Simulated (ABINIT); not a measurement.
# Si2C (P4/mmm) in ABINIT: further runs

The runs below take Si2C through single point, with PBEsol, LDA, PW91.

Everything below comes from runs of ABINIT 10.8.3 (patched build). Logs are shortened: lines on timing, memory, paths and dates and some standing lists are left out, and cuts for length are marked. The log counts tension as positive stress, the text compression.

## 1. Starting point

Symmetry: P4/mmm, No. 123, tetragonal system. Conventional cell: a = 2.669 Å, b = 2.669 Å, c = 5.532 Å, α = 90.00°, β = 90.00°, γ = 90.00°. Around Si (site symmetry 4mm) lie 5 Si at 2.39 to 2.67 Å and 4 C at 2.46 Å. Around C (site symmetry 4/mmm) lie 8 Si at 2.46 Å and 4 C at 2.67 Å.

The cell was built by a generator and needn't be a form met in nature.

## 2. Single point, PBEsol (cell strained at random)

run.abi

```
# Pseudopotentials
pp_dirpath "./"
pseudos "Si.GGA_PBE-JTH.xml, C.GGA_PBE-JTH.xml"

# Structure
acell 3*1.0 Angstrom
rprim
     2.6292400000     0.0429700000    -0.0212620000
     0.0429700000     2.7020240000    -0.0539400000
    -0.0440770000    -0.1118200000     5.5496850000
ntypat 2
znucl 14 6
natom 3
typat 1 1 2
xred
     0.5000000000     0.5000000000     0.2843227100
     0.5000000000     0.5000000000     0.7156772900
     0.0000000000     0.0000000000     0.0000000000
chkprim 0
chksymtnons 0
tolsym 1.0e-6

# Plane-wave basis
ecut 14.0
pawecutdg 28.0
pawxcdev 0

# k points
kptopt 1
ngkpt 8 8 4
nshiftk 1
shiftk 0.0 0.0 0.0

# Exchange and correlation
ixc -116133

# Bands and occupations
nband 10
occopt 3
tsmear 0.00183747

# SCF cycle
nstep 100
tolvrs 1.0e-9

# Output
iomode 3
prtwf 0
prteig 0
prtebands 0
prtden 1
prtvha 1
prtvclmb 1
prtpot 1
```

Potentials or basis: JTH PAW PBE v2.0.

Launch:

```
abinit run.abi > log 2>&1
```

run.abo:

```text
.Version 10.8.3 of ABINIT
 Symmetries : space group P-1 (#  2); Bravais aP (primitive triclinic)
================================================================================
 Values of the parameters that define the memory need of the present run
     intxc =       0    ionmov =       0      iscf =      17    lmnmax =       8
     lnmax =       4     mgfft =      36  mpssoang =       2    mqgrid =    3001
     natom =       3  nloc_mem =       2    nspden =       1   nspinor =       1
    nsppol =       1      nsym =       2    n1xccc =       1    ntypat =       2
    occopt =       3   xclevel =       2
       mpw =         678          nfft =       11664          nkpt =         132
 PAW method is used; the additional fine FFT grid is defined by:
   mgfftf=        50    nfftf =     32400
================================================================================
================================================================================

--------------------------------------------------------------------------------
------------- Echo of variables that govern the present computation ------------
--------------------------------------------------------------------------------
 -outvars: echo values of preprocessed input variables --------
            acell      1.8897261259E+00  1.8897261259E+00  1.8897261259E+00 Bohr
              amu      2.80855000E+01  1.20110000E+01
          chkprim           0
      chksymtnons           0
             ecut      1.40000000E+01 Hartree
                       outvar_i_n : Printing only first  50 k-points.
              ixc     -116133
                       outvar_i_n : Printing only first  50 k-points.
         kptrlatt        8    0    0      0    8    0      0    0    4
          kptrlen      3.97549556E+01
            natom           3
            nband          10
            ngfft          18      18      36
          ngfftdg          24      27      50
             nkpt         132
            nstep         100
             nsym           2
           ntypat           2
                       prtocc : prtvol=0, do not print more k-points.
           occopt           3
        pawecutdg      2.80000000E+01 Hartree
         pawxcdev           0
        prtebands           0
           prteig           0
           prtpot           1
         prtvclmb           1
           prtvha           1
            prtwf           0
            rprim      2.6292400000E+00  4.2970000000E-02 -2.1262000000E-02
                       4.2970000000E-02  2.7020240000E+00 -5.3940000000E-02
                      -4.4077000000E-02 -1.1182000000E-01  5.5496850000E+00
          spgroup           2
           tolsym      1.00000000E-06
           tolvrs      1.00000000E-09
           tsmear      1.83747000E-03 Hartree
            typat      1  1  2
           useylm           1
                       outvars : Printing only first  50 k-points.
           xangst      1.3235729079E+00  1.3407040346E+00  1.5403004788E+00
                       1.3045600921E+00  1.2924699654E+00  3.9341825212E+00
                       0.0000000000E+00  0.0000000000E+00  0.0000000000E+00
            xcart      2.5011903036E+00  2.5335634412E+00  2.9107460566E+00
                       2.4652612888E+00  2.4424142606E+00  7.4345274943E+00
                       0.0000000000E+00  0.0000000000E+00  0.0000000000E+00
             xred      5.0000000000E-01  5.0000000000E-01  2.8432271000E-01
                       5.0000000000E-01  5.0000000000E-01  7.1567729000E-01
                       0.0000000000E+00  0.0000000000E+00  0.0000000000E+00
            znucl       14.00000    6.00000

================================================================================

 chkinp: Checking input parameters for consistency.

================================================================================
== DATASET  1 ==================================================================

--- !DatasetInfo
iteration_state: {dtset: 1, }
dimensions: {natom: 3, nkpt: 132, mband: 10, nsppol: 1, nspinor: 1, nspden: 1, mpw: 678, }
cutoff_energies: {ecut:  14.0, pawecutdg:  28.0, }
electrons: {nelect:   1.20000000E+01, charge:   0.00000000E+00, occopt:   3.00000000E+00, tsmear:   1.83747000E-03, }
meta: {optdriver: 0, ionmov: 0, optcell: 0, iscf: 17, paral_kgb: 0, }
...

 Real(R)+Recip(G) space primitive vectors, cartesian coordinates (Bohr,Bohr^-1):
 R(1)=  4.9685435  0.0812015 -0.0401794  G(1)=  0.2013305 -0.0031711  0.0015351
 R(2)=  0.0812015  5.1060853 -0.1019318  G(2)= -0.0031711  0.1959735  0.0039235
 R(3)= -0.0832935 -0.2113092 10.4873847  G(3)=  0.0007405  0.0018926  0.0953967
 Unit cell volume ucvol=  2.6587105E+02 bohr^3
 Angles (23,13,12)=  9.23047988E+01  9.09369276E+01  8.81437780E+01 degrees

 Coarse grid specifications (used for wave-functions):
[... 62 lines left out ...]
- [  0.0812015,   5.1060853,  -0.1019318, ]
- [ -0.0832935,  -0.2113092,  10.4873847, ]
lattice_lengths: [   4.96937,    5.10775,   10.48984, ]
lattice_angles: [ 92.305,  90.937,  88.144, ] # degrees, (23, 13, 12)
lattice_volume:   2.6587105E+02
convergence: {deltae: -3.932E-10, res2:  1.959E-10, residm:  9.836E-05, diffor: null, }
etotal    :  -1.35173550E+01
entropy   :   0.00000000E+00
fermie    :   2.86993890E-01
cartesian_stress_tensor: # hartree/bohr^3
- [  3.78566305E-04,  -4.57627188E-05,   3.99715394E-05, ]
- [ -4.57627188E-05,   3.84831450E-04,   1.15044620E-04, ]
- [  3.99715394E-05,   1.15044620E-04,   5.84463641E-04, ]
pressure_GPa:  -1.3218E+01
xred      :
- [  5.0000E-01,   5.0000E-01,   2.8432E-01, Si]
- [  5.0000E-01,   5.0000E-01,   7.1568E-01, Si]
- [  0.0000E+00,   0.0000E+00,   0.0000E+00,  C]
cartesian_forces: # hartree/bohr
- [ -7.17894159E-04,  -1.84837962E-03,  -3.66484662E-02, ]
- [  7.17894159E-04,   1.84837962E-03,   3.66484662E-02, ]
- [ -0.00000000E+00,  -0.00000000E+00,  -0.00000000E+00, ]
force_length_stats: {min:   0.00000000E+00, max:   3.67020702E-02, mean:   2.44680468E-02, }
...

 Integrated electronic density in atomic spheres:
 ------------------------------------------------
 Atom  Sphere_radius  Integrated_density
    1        1.90945          1.42842200
    2        1.90945          1.42842200
    3        1.50737          2.13358493

================================================================================

 ----iterations are completed or convergence reached----

 Mean square residual over all n,k,spin=   20.067E-08; max=  98.357E-06
 reduced coordinates (array xred) for    3 atoms
       0.500000000000      0.500000000000      0.284322710000
       0.500000000000      0.500000000000      0.715677290000
       0.000000000000      0.000000000000      0.000000000000
 rms dE/dt=  1.8099E-01; max dE/dt=  3.8390E-01; dE/dt below (all hartree)
    1       0.002244467825      0.005760633062      0.383896189545
    2      -0.002244467825     -0.005760633062     -0.383896189545
    3       0.000000000000      0.000000000000      0.000000000000

 cartesian coordinates (angstrom) at end:
    1      1.32357290791133     1.34070403456780     1.54030047884635
    2      1.30456009208867     1.29246996543220     3.93418252115365
    3      0.00000000000000     0.00000000000000     0.00000000000000

 cartesian forces (hartree/bohr) at end:
    1     -0.00071789415917    -0.00184837961821    -0.03664846620158
    2      0.00071789415917     0.00184837961821     0.03664846620158
    3     -0.00000000000000    -0.00000000000000    -0.00000000000000
 frms,max,avg= 1.7301522E-02 3.6648466E-02   0.000E+00  0.000E+00  0.000E+00 h/b

 cartesian forces (eV/Angstrom) at end:
    1     -0.03691560191851    -0.09504750151383    -1.88453990319938
    2      0.03691560191851     0.09504750151383     1.88453990319938
    3     -0.00000000000000    -0.00000000000000    -0.00000000000000
 frms,max,avg= 8.8968002E-01 1.8845399E+00   0.000E+00  0.000E+00  0.000E+00 e/A
 length scales=  1.889726125908  1.889726125908  1.889726125908 bohr
              =  1.000000000000  1.000000000000  1.000000000000 angstroms
 Fermi (or HOMO) energy (hartree) =   0.28699   Average Vxc (hartree)=  -0.41339
 Eigenvalues (hartree) for nkpt= 132  k points:
 kpt#   1, nband= 10, wtk=  0.00391, kpt=  0.0000  0.0000  0.0000 (reduced coord)
  -0.26170   -0.08575   -0.06876    0.30371    0.32856    0.33454    0.36568    0.51632
   0.53783    0.54105
      occupation numbers for kpt#   1
   2.00000    2.00000    2.00000    0.00022    0.00000    0.00000    0.00000    0.00000
   0.00000    0.00000
 prteigrs : prtvol=0 or 1, do not print more k-points.

--- !EnergyTerms
iteration_state     : {dtset: 1, }
comment             : Components of total free energy in Hartree
kinetic             :  5.85886537895139E+00
hartree             :  1.15163011295599E+00
xc                  : -6.78069859867693E+00
Ewald energy        : -1.49895455110186E+01
psp_core            :  6.24610899011537E-01
local_psp           : -3.94304928332386E+00
PAW spherical_terms :  4.56128739206623E+00
internal            : -1.35168996100342E+01
'-kT*entropy'       : -4.53541476039866E-04
total_energy        : -1.35173531515103E+01
total_energy_eV     : -3.67825917629075E+02
...

--- !EnergyTermsDC
iteration_state     : {dtset: 1, }
comment             : '"Double-counting" decomposition of free energy'
band_energy         :  8.87569951743841E-01
Ewald energy        : -1.49895455110186E+01
psp_core            :  6.24610899011537E-01
xc_dc               : -2.38858504444043E+00
PAW spherical_terms :  2.34904828919122E+00
internal            : -1.35169014155124E+01
'-kT*entropy'       : -4.53541476039866E-04
total_energy_dc     : -1.35173549569885E+01
total_energy_dc_eV  : -3.67825966758639E+02
...

--- !EnergyTermsWithPAWCore
iteration_state     : {dtset: 1, }
comment             : 'Components of total free energy, including PAW core contributions'
Total energy        : -6.16794305469616E+02
Total energy DC     : -6.16794307275094E+02
Total energy (eV)   : -1.67838280804553E+04
Total energy DC (eV): -1.67838281295849E+04
...

 Cartesian components of stress tensor (hartree/bohr^3)
  sigma(1 1)=  3.78566305E-04  sigma(3 2)=  1.15044620E-04
  sigma(2 2)=  3.84831450E-04  sigma(3 1)=  3.99715394E-05
  sigma(3 3)=  5.84463641E-04  sigma(2 1)= -4.57627188E-05

-Cartesian components of stress tensor (GPa)         [Pressure= -1.3218E+01 GPa]
- sigma(1 1)=  1.11378052E+01  sigma(3 2)=  3.38472957E+00
- sigma(2 2)=  1.13221322E+01  sigma(3 1)=  1.17600329E+00
- sigma(3 3)=  1.71955140E+01  sigma(2 1)= -1.34638567E+00

== END DATASET(S) ==============================================================
================================================================================

 -outvars: echo values of variables after computation  --------
            acell      1.8897261259E+00  1.8897261259E+00  1.8897261259E+00 Bohr
           etotal     -1.3517354957E+01
            fcart     -7.1789415917E-04 -1.8483796182E-03 -3.6648466202E-02
                       7.1789415917E-04  1.8483796182E-03  3.6648466202E-02
                      -0.0000000000E+00 -0.0000000000E+00 -0.0000000000E+00
            rprim      2.6292400000E+00  4.2970000000E-02 -2.1262000000E-02
                       4.2970000000E-02  2.7020240000E+00 -5.3940000000E-02
                      -4.4077000000E-02 -1.1182000000E-01  5.5496850000E+00
           strten      3.7856630469E-04  3.8483145027E-04  5.8446364085E-04
                       1.1504461973E-04  3.9971539439E-05 -4.5762718824E-05
           xangst      1.3235729079E+00  1.3407040346E+00  1.5403004788E+00
                       1.3045600921E+00  1.2924699654E+00  3.9341825212E+00
                       0.0000000000E+00  0.0000000000E+00  0.0000000000E+00
             xred      5.0000000000E-01  5.0000000000E-01  2.8432271000E-01
                       5.0000000000E-01  5.0000000000E-01  7.1567729000E-01
                       0.0000000000E+00  0.0000000000E+00  0.0000000000E+00
 Calculation completed.
```

It took 30 s on 1 thread of Arm Neoverse V1, shared host; peak memory 0.11 GiB.

What came out:

| Item | Value |
| --- | --- |
| Free energy | -367.8260 eV |
| Largest force | 1.887 eV/Å |
| Band gap on the k mesh | none (metal or under the smearing width) |
| Valence electrons inside the program's atomic spheres | Si 1.43; C 2.13 |

Forces in eV/Å, atoms in the order of the input:
```
Si  -0.037 -0.095 -1.885
Si   0.037  0.095  1.885
C    0.000  0.000  0.000
```

Caveat: the cutoff is too short for stress, so the log's stress isn't used; the PAW data sets were made with another functional, which shifts forces and pressure a little.

(Part 1 of 2 ends here.)
